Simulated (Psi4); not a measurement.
**BLYP/6-31G(d) (spherical functions) run of CH7GaSi (SMILES [CH3][GaH][SiH3])**

Aim: the vertical singlet–triplet gap of CH7GaSi at BLYP/6-31G* (spherical functions), from 2 runs. 

Program for the calculation: Psi4 1.11.

## (1) Starting point

CH7GaSi: 10 atoms, total charge 0, spin state singlet. As SMILES, `[CH3][GaH][SiH3]`. Geometry: relaxed at PBE0-D4/def2-TZVP.

Bond lengths: C1–Ga2 1.971 Å, Ga2–Si3 2.419 Å, C1–H4 1.090 Å, C1–H5 1.094 Å, C1–H6 1.093 Å, Ga2–H7 1.578 Å, Si3–H8 1.492 Å, Si3–H9 1.489 Å, Si3–H10 1.492 Å. Some angles: C1–Ga2–Si3 120.8°, C1–Ga2–H7 118.1°, Si3–Ga2–H7 121.0°, Ga2–C1–H4 113.1°, Ga2–C1–H5 109.2°, Ga2–C1–H6 110.1°, Ga2–Si3–H8 110.2°, Ga2–Si3–H9 114.2°, Ga2–Si3–H10 110.2°, H4–C1–H5 108.5°.

## (2) A single-point energy at BLYP/6-31G(d) (spherical functions)

The input, input.json:

```json
{
 "schema_name": "qcschema_input",
 "schema_version": 1,
 "molecule": {
  "schema_name": "qcschema_molecule",
  "schema_version": 2,
  "symbols": ["C", "Ga", "Si", "H", "H", "H", "H", "H", "H", "H"],
  "geometry": [-2.12272936, 2.63446719, -1.17011842, 1.06108122, 1.24589643, 0.17631145, 1.48664754, -3.22254996, 1.04067218, -3.63639998, 1.24079417, -1.26687239, -1.78957064, 3.37391702, -3.07269468, -2.74803973, 4.22637248, -0.01077144, 3.32516209, 3.12674085, 0.65384524, 1.00344457, -4.71713435, -1.30164335, 4.01566801, -3.97012562, 2.02144004, -0.43784954, -4.03475425, 2.93531159],
  "molecular_charge": 0,
  "molecular_multiplicity": 1,
  "fix_symmetry": "c1",
  "fix_com": true,
  "fix_orientation": true
 },
 "driver": "energy",
 "model": {
  "method": "blyp",
  "basis": "6-31G*"
 },
 "keywords": {
  "puream": true,
  "e_convergence": 1e-09,
  "d_convergence": 1e-08,
  "scf_type": "pk",
  "dft_radial_points": 99,
  "dft_spherical_points": 590,
  "scf_properties": ["QUADRUPOLE", "MULLIKEN_CHARGES", "WIBERG_LOWDIN_INDICES"]
 }
}
```

On the command line:

```
psi4 --qcschema input.json -n 1 --memory 2200MB
```

stdout:

```text
[...]
  Running in c1 symmetry.
[...]
  Nuclear repulsion =  238.583028647494871
[...]
  Multiplicity = 1
[...]
  Nalpha       = 29
  Nbeta        = 29
[...]
    Number of basis functions: 78
[...]
   @RKS iter   1: -2254.07823537210243   -1.29433e+00   4.00097e-02 ADIIS/DIIS
[...]
   @RKS iter  13: -2256.36603679376049   -1.59162e-11   6.01947e-09 DIIS
[...]
    Orbital Energies [Eh]
    ---------------------
    Doubly Occupied:
       1A   -371.046266     2A    -65.453048     3A    -45.374424
       4A    -40.233145     5A    -40.229306     6A    -40.228737
       7A     -9.898338     8A     -5.275754     9A     -5.039462
      10A     -3.611540    11A     -3.600456    12A     -3.598919
      13A     -3.457829    14A     -3.457632    15A     -3.457345
      16A     -0.729503    17A     -0.724501    18A     -0.723485
      19A     -0.721194    20A     -0.718073    21A     -0.605313
      22A     -0.472050    23A     -0.372361    24A     -0.347396
      25A     -0.346376    26A     -0.298715    27A     -0.297984
      28A     -0.242978    29A     -0.219243
[...]
  @RKS Final Energy: -2256.36603679376049
   => Energetics <=
    Nuclear Repulsion Energy =            238.5830286474948707
    One-Electron Energy =               -3614.8781834863807489
    Two-Electron Energy =                1223.8707994469314144
    DFT Exchange-Correlation Energy =    -103.9416814018057948
    Empirical Dispersion Energy =           0.0000000000000000
    VV10 Nonlocal Energy =                  0.0000000000000000
    Total Energy =                      -2256.3660367937604860
[...]
 Multipole Moments:
 ------------------------------------------------------------------------------------
     Multipole            Electronic (a.u.)      Nuclear  (a.u.)        Total (a.u.)
 ------------------------------------------------------------------------------------
 L = 1.  Multiply by 2.5417464519 to convert [e a0] to [Debye]
 Dipole X            :        -40.9903690           40.7026220           -0.2877470
 Dipole Y            :         -8.3194285            8.5597033            0.2402748
 Dipole Z            :        -13.1151751           12.9729700           -0.1422052
 Magnitude           :                                                    0.4009397
 L = 2.  Multiply by 1.3450342976 to convert [e a0^2] to [Debye ang]
 Quadrupole XX       :       -175.9933034          145.2388623          -30.7544411
 Quadrupole XY       :         89.7631110          -90.3194724           -0.5563613
[...]
  Mulliken Charges: (a.u.)
   Center  Symbol    Alpha    Beta     Spin     Total
       1     C     3.24535  3.24535  0.00000 -0.49070
       2    GA    15.54438 15.54438  0.00000 -0.08877
       3    SI     6.90257  6.90257  0.00000  0.19485
       4     H     0.42124  0.42124  0.00000  0.15752
       5     H     0.42007  0.42007  0.00000  0.15986
       6     H     0.41926  0.41926  0.00000  0.16148
       7     H     0.47595  0.47595  0.00000  0.04810
       8     H     0.52379  0.52379  0.00000 -0.04758
       9     H     0.52369  0.52369  0.00000 -0.04738
      10     H     0.52369  0.52369  0.00000 -0.04738
[...]
```

The result, in JSON:

```text
{
 "driver": "energy",
 "model": {
  "method": "blyp",
  "basis": "6-31G*"
 },
 "success": true,
 "return_result": -2256.3660367937605,
 "properties": {
  "calcinfo_nbasis": 78,
  "calcinfo_nmo": 78,
  "calcinfo_nalpha": 29,
  "calcinfo_nbeta": 29,
  "calcinfo_natom": 10,
  "nuclear_repulsion_energy": 238.58302864749487,
  "return_energy": -2256.3660367937605,
  "scf_one_electron_energy": -3614.8781834863807,
  "scf_two_electron_energy": 1223.8707994469314,
  "scf_xc_energy": -103.9416814018058,
  "scf_dipole_moment": [-0.28774697878301225, 0.24027483902955815, -0.14220518000650273],
  "scf_total_energy": -2256.3660367937605,
  "scf_iterations": 13
 }
}
```

Wall time 29 s (1 thread of AMD EPYC 7R43 (Zen 3), shared host); peak memory 1.2 GiB.

## (3) The triplet at the same level

The input, calc.in:

```
memory 2.2 GB

molecule mol {
  0 3
  C     -1.123300     1.394100    -0.619200
  Ga     0.561500     0.659300     0.093300
  Si     0.786700    -1.705300     0.550700
  H     -1.924300     0.656600    -0.670400
  H     -0.947000     1.785400    -1.626000
  H     -1.454200     2.236500    -0.005700
  H      1.759600     1.654600     0.346000
  H      0.531000    -2.496200    -0.688800
  H      2.125000    -2.100900     1.069700
  H     -0.231700    -2.135100     1.553300
  symmetry c1
}

set {
  basis                6-31G*
  reference            uks
  puream               true
  e_convergence        1e-09
  d_convergence        1e-08
  scf_type             pk
  dft_radial_points    99
  dft_spherical_points 590
  maxiter              100
}

E, wfn = energy("blyp", return_wfn=True)
oeprop(wfn, "MAYER_INDICES", "QUADRUPOLE", "WIBERG_LOWDIN_INDICES")
print_variables()
```

On the command line:

```
psi4 -n 1 calc.in calc.out
```

calc.out:

```text
[...]
  Running in c1 symmetry.
[...]
  Nuclear repulsion =  238.583028564977326
[...]
  Multiplicity = 3
[...]
  Nalpha       = 30
  Nbeta        = 28
[...]
    Number of basis functions: 78
[...]
   @UKS iter   1: -2253.57693127269704   -7.93025e-01   4.06836e-02 ADIIS/DIIS
[...]
   @UKS iter  18: -2256.23468998636145   -9.09495e-13   4.60724e-09 DIIS
[...]
   @S^2 Observed:                2.001542400E+00
[...]
    Orbital Energies [Eh]
    ---------------------
    Alpha Occupied:
       1A   -371.040382     2A    -65.512560     3A    -45.368885
       4A    -40.225877     5A    -40.225242     6A    -40.223798
       7A     -9.919886     8A     -5.270238     9A     -5.094815
      10A     -3.601873    11A     -3.597421    12A     -3.595066
      13A     -3.517374    14A     -3.511702    15A     -3.511236
      16A     -0.724088    17A     -0.722611    18A     -0.718812
      19A     -0.716908    20A     -0.712759    21A     -0.619433
      22A     -0.512482    23A     -0.385719    24A     -0.361715
      25A     -0.356379    26A     -0.331551    27A     -0.328318
      28A     -0.260864    29A     -0.254472    30A     -0.095385
    Alpha Virtual:
[...]
  @UKS Final Energy: -2256.23468998636145
   => Energetics <=
    Nuclear Repulsion Energy =            238.5830285649773259
    One-Electron Energy =               -3614.0589893126157222
    Two-Electron Energy =                1223.1242469128915218
    DFT Exchange-Correlation Energy =    -103.8829761516146846
    Empirical Dispersion Energy =           0.0000000000000000
    VV10 Nonlocal Energy =                  0.0000000000000000
    Total Energy =                      -2256.2346899863614453
[...]
 Multipole Moments:
 ------------------------------------------------------------------------------------
     Multipole            Electronic (a.u.)      Nuclear  (a.u.)        Total (a.u.)
 ------------------------------------------------------------------------------------
 L = 1.  Multiply by 2.5417464519 to convert [e a0] to [Debye]
 Dipole X            :          3.3619694           -3.8062860           -0.4443166
 Dipole Y            :          4.2390499           -4.7304904           -0.4914405
 Dipole Z            :          0.5336049           -0.6240616           -0.0904567
 Magnitude           :                                                    0.6686654
 L = 2.  Multiply by 1.3450342976 to convert [e a0^2] to [Debye ang]
 Quadrupole XX       :       -146.6028722          116.9247999          -29.6780723
 Quadrupole XY       :         94.1158420          -96.0159686           -1.9001266
[...]
```

Run time: 58 s. Hardware: 1 thread of AMD EPYC 7R43 (Zen 3), shared host; peak memory 1.2 GiB.

## (4) Results

Level: BLYP/6-31G* (spherical functions).

| quantity | value |
| --- | --- |
| singlet: total energy | -2256.36604 Eh |
| singlet: dipole moment | 1.02 D |
| singlet: HOMO energy | -5.97 eV |
| singlet: LUMO energy | -2.33 eV |
| singlet: HOMO–LUMO gap | 3.63 eV |
| triplet: total energy | -2256.23469 Eh |
| triplet: dipole moment | 1.70 D |
| triplet: HOMO energy (highest over α and β) | -2.60 eV |
| triplet: ⟨S²⟩ | 2.002 |
| vertical energy of the triplet above the singlet | 3.574 eV |

In words: At this shape the triplet lies 3.57 eV (345 kJ/mol) above the singlet.
